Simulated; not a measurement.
**AlB3Sb4: one candidate of a structure search**

Aim: relax a trial structure of AlB3Sb4 and see where it ends.

Computed with an electronic-structure code (DFT PBE, scalar-relativistic, plane waves, PAW, unless a step's input says otherwise).

### 1 The system as given

The structure is tetragonal, space group P-4m2 (No. 115). The conventional cell has a = 3.832 Å, b = 3.832 Å, c = 10.839 Å, α = 90.00°, β = 90.00°, γ = 90.00°. Al (site symmetry -4m2) is surrounded by 4 Sb at 2.35 Å. B (site symmetry 2mm) is surrounded by 4 Sb at 2.35 Å. B (site symmetry -4m2) is surrounded by 4 Sb at 2.35 Å. Sb (site symmetry 2mm) has 2 Al at 2.35 Å and 2 B at 2.35 Å as nearest neighbours. Sb (site symmetry 2mm) is surrounded by 4 B at 2.35 Å.

As a file:

```cif
data_structure
_symmetry_space_group_name_H-M 'P-4m2'
_symmetry_Int_Tables_number 115
_cell_length_a 3.8320
_cell_length_b 3.8320
_cell_length_c 10.8385
_cell_angle_alpha 90.000
_cell_angle_beta 90.000
_cell_angle_gamma 90.000
_cell_volume 159.16
loop_
_atom_site_label
_atom_site_type_symbol
_atom_site_symmetry_multiplicity
_atom_site_Wyckoff_symbol
_atom_site_fract_x
_atom_site_fract_y
_atom_site_fract_z
_atom_site_occupancy
Al1 Al 1 b 0.50000 0.50000 0.00000 1
B1 B 2 e 0.00000 0.00000 0.75000 1
B2 B 1 c 0.50000 0.50000 0.50000 1
Sb1 Sb 2 g 0.50000 0.00000 0.87500 1
Sb2 Sb 2 g 0.50000 0.00000 0.37500 1
```

The start is an ordering of an alloy on its end members' structure types: elements ordered on the sites of the AlSb type, B/Al on Al (P-4m2, No. 115).

### 2 Probe: one point on a coarse mesh

input.yaml reads:

```yaml
crystal:
  lattice:
    - [3.83200421, 0.0, 0.0]
    - [0.0, 3.83200421, 0.0]
    - [0.0, 0.0, 10.83854465]
  atoms:
    - { symbol: Al, position: [0.5, 0.5, 0.0] }
    - { symbol: B, position: [0.0, 0.0, 0.75] }
    - { symbol: B, position: [0.0, 0.0, 0.25] }
    - { symbol: B, position: [0.5, 0.5, 0.5] }
    - { symbol: Sb, position: [0.5, 0.0, 0.875] }
    - { symbol: Sb, position: [0.0, 0.5, 0.125] }
    - { symbol: Sb, position: [0.5, 0.0, 0.375] }
    - { symbol: Sb, position: [0.0, 0.5, 0.625] }
basis:
  ecutwfc: 420
kpoints:
  mp_grid: { grid: [4, 4, 2] }
hamiltonian:
  xc: pbe
scf:
  occupations: { method: gaussian, width: 0.1 }
  lower_state_search: "off"
output:
  forces: true
  stress: true
  eigenvalues: true
```

Command:

```bash
$ dft run input.yaml --threads 1 --pin off --max-ram 2560MiB --backend cpu --events-out ev --progress --plain --runs-dir out
```

Output, shortened:

```text
[...]
SCF converged after 8 iterations
Free energy (F): -26938.472420 eV
[...]
E sigma→0 (E₀):  -26938.471650 eV
Entropy (-TS):   -0.001541 eV (-0.193 meV/atom)
Fermi energy:    9.912746 eV
[...]
--- Forces (eV/Å), atoms counted from 1 ---
  atom   1  Al     0.00000000    -0.00000000    -0.00000000
  atom   2  B      0.00000000     0.00000000    -0.32054321
  atom   3  B      0.00000000    -0.00000000     0.32054321
  atom   4  B      0.00000000    -0.00000000    -0.00000000
  atom   5  Sb     0.00000000    -0.00000000    -4.45118331
  atom   6  Sb    -0.00000000    -0.00000000     4.45118331
  atom   7  Sb    -0.00000000     0.00000000     0.04242716
  atom   8  Sb    -0.00000000    -0.00000000    -0.04242716
[...]
--- Stress (GPa, compression-positive) ---
        8.701136       0.000000       0.000000
        0.000000       8.701136       0.000000
        0.000000       0.000000       6.704759
  P = ⅓ Tr σ = 8.0357 GPa (80.357 kbar)
--- Band table (eV; the first three rows and the last of 12) ---
[...]
```

Run time: 3.3 s. Hardware: 1 thread of Intel Xeon 6975P-C (Granite Rapids), shared host; peak memory 0.42 GiB.

The probe gives pressure 8.0 GPa, largest force 4.45 eV/Å, gap on this mesh 0.22 eV. A guess like this is first relaxed loosely on the coarse mesh.

[end of part 1 of 3]
